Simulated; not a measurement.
# CsCl3: structure types compared, part 2 of 4

2 trial structures of CsCl3 are relaxed, then compared.

DFT PBE, scalar-relativistic, plane waves, PAW.

### Step 5. Reference for the rattle test (candidate A)

Contents of input.yaml:

```yaml
crystal:
  lattice:
    - [5.0074872552, 0.0, 0.0]
    - [0.0, 5.0074872552, 0.0]
    - [0.0, 0.0, 10.0149745105]
  atoms:
    - { symbol: Cs, position: [0.0, 1.0, 0.5] }
    - { symbol: Cs, position: [0.0, 0.0, 1.0] }
    - { symbol: Cl, position: [1.0, 0.5, 0.25] }
    - { symbol: Cl, position: [0.0, 0.5, 0.75] }
    - { symbol: Cl, position: [0.5, 1.0, 0.25] }
    - { symbol: Cl, position: [0.5, 1.0, 0.75] }
    - { symbol: Cl, position: [0.5, 0.5, 0.5] }
    - { symbol: Cl, position: [0.5, 0.5, 1.0] }
basis:
  ecutwfc: 420
kpoints:
  mp_grid: { grid: [6, 6, 4] }
hamiltonian:
  xc: pbe
scf:
  occupations: { method: gaussian, width: 0.1 }
output:
  forces: true
  stress: true
  eigenvalues: true
```

The run is started by

```bash
> dft run input.yaml --threads 1 --pin off --max-ram 2560MiB --backend cpu --events-out ev --progress --plain --runs-dir out
```

The program printed, shortened:

```text
[...]
SCF converged after 7 iterations
Free energy (F): -17822.807788 eV
[...]
E sigma→0 (E₀):  -17822.738329 eV
Entropy (-TS):   -0.138918 eV (-17.365 meV/atom)
Fermi energy:    1.480294 eV
[...]
--- Forces (eV/Å), atoms counted from 1 ---
  atom   1  Cs     0.00000000    -0.00000000     0.00000000
  atom   2  Cs     0.00000000     0.00000000     0.00000000
  atom   3  Cl     0.00000000     0.00000000     0.00000000
[...]
  atom   5  Cl     0.00000000     0.00000000     0.00000000
  atom   6  Cl     0.00000000     0.00000000     0.00000000
  atom   7  Cl     0.00000000    -0.00000000    -0.00000000
  atom   8  Cl     0.00000000    -0.00000000    -0.00000000
[...]
--- Stress (GPa, compression-positive) ---
        0.039945       0.000000       0.000000
       -0.000000       0.039945       0.000000
        0.000000       0.000000       0.027684
  P = ⅓ Tr σ = 0.0359 GPa (0.359 kbar)
--- Band table (eV; the first three rows and the last of 30) ---
[...]
```

It took 31 s on 1 thread of Arm Neoverse N1, shared host; peak memory 0.54 GiB.

The cell is 2 times the relaxed one, so that distortions of longer period can show.

(Part 2 of 4 ends here.)
